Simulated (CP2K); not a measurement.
# CBrF3 (SMILES FC(F)(F)Br): AM1

What is the vertical singlet–triplet gap of CBrF3 at AM1? 

Program for the calculation: CP2K 2026.2.

2 further runs of the same task are left out: 1 that didn't finish, 1 set aside as unsound or not needed.

## Step 1: The system as given

CBrF3 has 5 atoms, charge 0, and is taken as a singlet. As SMILES, `FC(F)(F)Br`. Geometry: relaxed at GFN2-xTB.

Bond lengths: F1–C2 1.319 Å, C2–F3 1.319 Å, C2–F4 1.319 Å, C2–Br5 1.939 Å. Angles: F1–C2–F3 108.8°, F1–C2–F4 108.9°, F1–C2–Br5 110.0°, F3–C2–F4 108.9°, F3–C2–Br5 110.0°, F4–C2–Br5 110.2°.

## Step 2: Energy and gradient at AM1

File calc.inp:

```
&GLOBAL
  PROJECT_NAME calc
  RUN_TYPE ENERGY_FORCE
  PRINT_LEVEL MEDIUM
&END

&FORCE_EVAL
  METHOD QUICKSTEP
  &DFT
    CHARGE 0
    MULTIPLICITY 1
    &QS
      METHOD AM1
      EPS_DEFAULT 1.0E-10
      &SE
        &COULOMB
          CUTOFF [angstrom] 50
          RC_RANGE [angstrom] 0
        &END
        &EXCHANGE
          CUTOFF [angstrom] 50
          RC_RANGE [angstrom] 0
        &END
      &END
    &END
    &POISSON
      PERIODIC NONE
      POISSON_SOLVER ANALYTIC
    &END
    &SCF
      SCF_GUESS ATOMIC
      EPS_SCF 1.0E-06
      MAX_SCF 30
      &OT ON
        MINIMIZER DIIS
        PRECONDITIONER FULL_ALL
      &END
      &OUTER_SCF
        EPS_SCF 1.0E-06
        MAX_SCF 5
      &END
    &END
    &PRINT
      &MOMENTS
        PERIODIC F
        REFERENCE COM
        MAX_MOMENT 1
      &END
      &MO_CUBES
        NLUMO 1
        NHOMO -1
        WRITE_CUBE F
      &END
      &HIRSHFELD OFF
      &END
    &END
  &END
  &SUBSYS
    &CELL
      ABC [angstrom] 10 10.6 10.2
      PERIODIC NONE
    &END
    &COORD
      F      4.749105     5.171420     6.181335
      C      4.753995     5.023210     4.870805
      F      4.009275     3.980890     4.557555
      F      5.990725     4.798670     4.471885
      Br     4.055225     6.619110     4.018665
    &END
  &END
  &PRINT
    &FORCES ON
    &END
  &END
&END
```

The run is started by

```bash
$ OMP_NUM_THREADS=1 cp2k.psmp calc.inp > calc.out
```

Standard output, shortened:

```text
CP2K| version string:                                       CP2K version 2026.2
[...]
 GLOBAL| Method name                                                        CP2K
[...]
 GLOBAL| Run type                                                   ENERGY_FORCE
[...]
                             - Atoms:                                          5
[...]
                             - Spherical basis functions:                     20
[...]
 Number of electrons:                                                         32
[...]
     1 OT DIIS     0.15E+00    0.0     0.37335539       -66.6799947673 -6.67E+01
[...]
     6 OT DIIS     0.15E+00    0.0     0.00000076       -71.1725895679 -8.76E-10
  *** SCF run converged in     6 steps ***
  Core-core repulsion energy [eV]:                           2607.66445165960567
  Core Hamiltonian energy [eV]:                             -3237.08450662794212
  Two-electron integral energy [eV]:                        -2614.56919965891393
  Electronic energy [eV]:                                   -4544.36910645739954
  Total energy [eV]:                                        -1936.70465479779364
  Atomic reference energy [eV]:                              1931.02924283437187
  Heat of formation [kcal/mol]:                              -130.87811941766756
[...]
 SE_DIPOLE| Moment [Debye]          0.12867404      -0.30198981       0.16284004
 SE_DIPOLE| Derivative [a.u.]       0.00000000       0.00000000       0.00000000
 *** WARNING in qs_scf_post_se.F:140 :: Printing of MO cube files not ***
 *** implemented for Semi-Empirical method.                           ***
 ENERGY| Total FORCE_EVAL ( QS ) energy [hartree]            -71.172589567960173
 FORCES| Atomic forces [hartree/bohr]
 FORCES|   Atom     x               y               z               |f|
 FORCES|      1  7.41995849E-03 -9.77872529E-03  7.62327576E-02   7.72147174E-02
 FORCES|      2 -2.03498025E-02  4.64140895E-02 -2.46279496E-02   5.63464113E-02
 FORCES|      3 -3.04966901E-02 -7.07987497E-02 -6.79850969E-03   7.73868904E-02
 FORCES|      4  7.07432636E-02 -2.86715111E-02 -1.11941675E-02   7.71490394E-02
 FORCES|      5 -2.73167295E-02  6.28348967E-02 -3.36121308E-02   7.63164680E-02
 FORCES| Sum     7.77156117E-16 -3.33066907E-16  1.77635684E-15
 FORCES| Total atomic force                                       1.96732021E-15
[...]
```

It took 1.2 s on 1 thread of Intel Xeon at 2.60GHz (Ice Lake), shared host; peak memory 0.19 GiB.

## Step 3: The triplet

File gas.inp:

```
&GLOBAL
   PROJECT_NAME gas
   RUN_TYPE ENERGY_FORCE
   PRINT_LEVEL MEDIUM
&END GLOBAL
&FORCE_EVAL
   METHOD QUICKSTEP
   &DFT
      CHARGE 0
      MULTIPLICITY 3
      UKS T
      &QS
         METHOD AM1
         EPS_DEFAULT 1.0E-10
         &SE
            &COULOMB
               CUTOFF [angstrom] 50
               RC_RANGE [angstrom] 0
            &END COULOMB
            &EXCHANGE
               CUTOFF [angstrom] 50
               RC_RANGE [angstrom] 0
            &END EXCHANGE
         &END SE
      &END QS
      &POISSON
         PERIODIC NONE
         POISSON_SOLVER ANALYTIC
      &END POISSON
      &SCF
         SCF_GUESS ATOMIC
         EPS_SCF 1.0E-06
         MAX_SCF 150
         ADDED_MOS 4
         &DIAGONALIZATION
            ALGORITHM STANDARD
         &END DIAGONALIZATION
         &MIXING
            METHOD DIRECT_P_MIXING
            ALPHA 0.4
         &END MIXING
      &END SCF
      &PRINT
         &MOMENTS
            PERIODIC F
            REFERENCE COM
            MAX_MOMENT 1
         &END MOMENTS
         &MO ON
            ENERGIES T
            OCCUPATION_NUMBERS T
            NDIGITS 6
            &EACH
               QS_SCF 0
            &END EACH
            ADD_LAST NUMERIC
         &END MO
         &HIRSHFELD OFF
         &END HIRSHFELD
      &END PRINT
   &END DFT
   # atoms, cell and kinds
   &SUBSYS
      &CELL
         ABC [angstrom] 10 10.6 10.2
         PERIODIC NONE
      &END CELL
      &COORD
         F      4.749105     5.171420     6.181335
         C      4.753995     5.023210     4.870805
         F      4.009275     3.980890     4.557555
         F      5.990725     4.798670     4.471885
         Br     4.055225     6.619110     4.018665
      &END COORD
   &END SUBSYS
   # extra output
   &PRINT
      &FORCES ON
      &END FORCES
   &END PRINT
&END FORCE_EVAL
```

The run is started by

```bash
$ OMP_NUM_THREADS=1 cp2k.psmp gas.inp > gas.out
```

Standard output, shortened:

```text
CP2K| version string:                                       CP2K version 2026.2
[...]
 GLOBAL| Method name                                                        CP2K
[...]
 GLOBAL| Run type                                                   ENERGY_FORCE
[...]
 *** WARNING in qs_environment.F:2210 :: More added MOs requested than     ***
 *** available. The full set of unoccupied MOs will be used. Use           ***
 *** 'ADDED_MOS -1' to always use all available MOs and to get rid of this ***
[...]
                             - Atoms:                                          5
[...]
                             - Spherical basis functions:                     20
[...]
 Number of electrons:                                                         17
[...]
     1 P_Mix/Diag. 0.40E+00    0.0     0.43049468       -66.7266875711 -6.67E+01
[...]
    18 DIIS/Diag.  0.86E-06    0.0     0.00000074       -71.0929212384 -5.94E-12
  *** SCF run converged in    18 steps ***
  Core-core repulsion energy [eV]:                           2607.66445165960567
  Core Hamiltonian energy [eV]:                             -3227.33770907980352
  Two-electron integral energy [eV]:                        -2629.72702376423968
  Electronic energy [eV]:                                   -4542.20122096192335
  Total energy [eV]:                                        -1934.53676930231791
  Atomic reference energy [eV]:                              1931.02924283437187
  Heat of formation [kcal/mol]:                               -80.88548829425893
[...]
 SE_DIPOLE| Moment [Debye]          1.14421272      -2.60315335       1.38927602
 SE_DIPOLE| Derivative [a.u.]       0.00000000       0.00000000       0.00000000
 ENERGY| Total FORCE_EVAL ( QS ) energy [hartree]            -71.092921238413865
 FORCES| Atomic forces [hartree/bohr]
 FORCES|   Atom     x               y               z               |f|
 FORCES|      1  6.76873979E-03 -6.47595838E-03  7.41223870E-02   7.47119946E-02
 FORCES|      2 -3.50815907E-04  4.90799978E-03 -2.98712883E-03   5.75625506E-03
 FORCES|      3 -3.14679164E-02 -6.72679761E-02 -9.09706989E-03   7.48195633E-02
 FORCES|      4  6.89330668E-02 -2.77627568E-02 -1.09217084E-02   7.51120635E-02
 FORCES|      5 -4.38830743E-02  9.65986916E-02 -5.11164800E-02   1.17770650E-01
 FORCES| Sum     8.88178420E-16  0.00000000E+00  1.33226763E-15
 FORCES| Total atomic force                                       1.60118642E-15
[...]
```

Wall time 0.95 s (1 thread of Intel Xeon at 2.60GHz (Ice Lake), shared host); peak memory 0.19 GiB.

## Step 4: Outcome

At AM1:

| quantity | value |
| --- | --- |
| singlet: total energy | -71.17259 Eh |
| singlet: dipole moment | 0.37 D |
| singlet: heat of formation at this unrelaxed shape | -130.9 kcal/mol |
| singlet: largest force on an atom | 3.979 eV/Å |
| triplet: total energy | -71.09292 Eh |
| triplet: dipole moment | 3.16 D |
| triplet: HOMO energy (highest over α and β) | -9.65 eV |
| triplet: LUMO energy (lowest over α and β) | -3.44 eV |
| triplet: heat of formation at this unrelaxed shape | -80.9 kcal/mol |
| triplet: largest force on an atom | 6.056 eV/Å |
| vertical energy of the triplet above the singlet | 2.168 eV |

What this shows: At this shape the triplet lies 2.17 eV (209 kJ/mol) above the singlet. The largest force (singlet) is 3.98 eV/Å: the shape isn't a stationary point for this species at this level.
